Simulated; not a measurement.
**Ca2BPb: one candidate of a structure search**

Aim: relax a trial structure of Ca2BPb and see where it ends.

Computed with an electronic-structure code (DFT PBE, scalar-relativistic, plane waves, PAW, unless a step's input says otherwise).

## Step 1: The system as given

It takes space group P4/mmm (No. 123, tetragonal). Conventional cell: a = 3.754 Å, b = 3.754 Å, c = 5.879 Å, α = 90.00°, β = 90.00°, γ = 90.00°. Around Ca (site symmetry 4mm) lie 1 B at 1.60 Å. B (site symmetry 4/mmm) has 2 Ca at 1.60 Å as nearest neighbours. Pb (site symmetry 4/mmm) is surrounded by 8 Ca at 2.98 Å.

Structure file:

```
Ca B Pb
1.0
     3.75440    0.00000    0.00000
     0.00000    3.75440    0.00000
     0.00000    0.00000    5.87898
Ca B Pb
2 1 1
Direct
  0.00000 0.00000 0.27153
  0.00000 0.00000 0.72847
  0.00000 0.00000 0.00000
  0.50000 0.50000 0.50000
```

Recipe of the guess: random cell by space group and Wyckoff sites (P4/mmm, No. 123). Its size is a rough estimate.

## Step 2: The guess as it stands, on a coarse mesh

The input, input.yaml:

```yaml
crystal:
  lattice:
    - [3.75440314, 0.0, 0.0]
    - [0.0, 3.75440314, 0.0]
    - [0.0, 0.0, 5.87898002]
  atoms:
    - { symbol: Ca, position: [0.0, 0.0, 0.27153053] }
    - { symbol: Ca, position: [0.0, 0.0, 0.72846947] }
    - { symbol: B, position: [0.0, 0.0, 0.0] }
    - { symbol: Pb, position: [0.5, 0.5, 0.5] }
basis:
  ecutwfc: 420
kpoints:
  mp_grid: { grid: [4, 4, 4] }
hamiltonian:
  xc: pbe
scf:
  occupations: { method: gaussian, width: 0.1 }
  lower_state_search: "off"
output:
  forces: true
  stress: true
  eigenvalues: true
```

Launch:

```console
$ dft run input.yaml --threads 1 --pin off --max-ram 2048MiB --backend cpu --events-out ev --progress --plain --runs-dir out
```

Standard output (excerpt; [...] marks lines left out):

```text
[...]
SCF converged after 9 iterations
Free energy (F): -15682.361666 eV
[...]
E sigma→0 (E₀):  -15682.343346 eV
Entropy (-TS):   -0.036639 eV (-9.160 meV/atom)
Fermi energy:    9.069168 eV
[...]
--- Forces (eV/Å), atoms counted from 1 ---
  atom   1  Ca     0.00000000     0.00000000    11.07165662
  atom   2  Ca    -0.00000000     0.00000000   -11.07165662
  atom   3  B     -0.00000000     0.00000000     0.00000000
  atom   4  Pb     0.00000000    -0.00000000    -0.00000000
[...]
--- Stress (GPa, compression-positive) ---
       15.840844       0.000000      -0.000000
        0.000000      15.840844       0.000000
       -0.000000       0.000000      96.936357
  P = ⅓ Tr σ = 42.8727 GPa (428.727 kbar)
--- Band table (eV; the first three rows and the last of 18) ---
  k-point 0: bands = ["-30.7418", "-30.6064", "-13.4724", "-12.5391", "-11.5758", "-11.5758", "-11.3707", "-11.3707", "-7.4786", "-7.4194", "-7.4168", "-7.3757", "-7.3757", "-0.2890", "6.1767", "7.4796", "8.6237", "8.6237", "10.6542", "10.9157", "11.8289", "11.8289", "12.5432"]
[...]
```

It took 2.6 s on 1 thread of Arm Neoverse V2, shared host; peak memory 0.34 GiB.

Read-out: pressure 42.9 GPa, largest force 11.07 eV/Å, gap on this mesh none (metal). A guess like this is first relaxed loosely on the coarse mesh.

(Continued in part 2 of 4.)
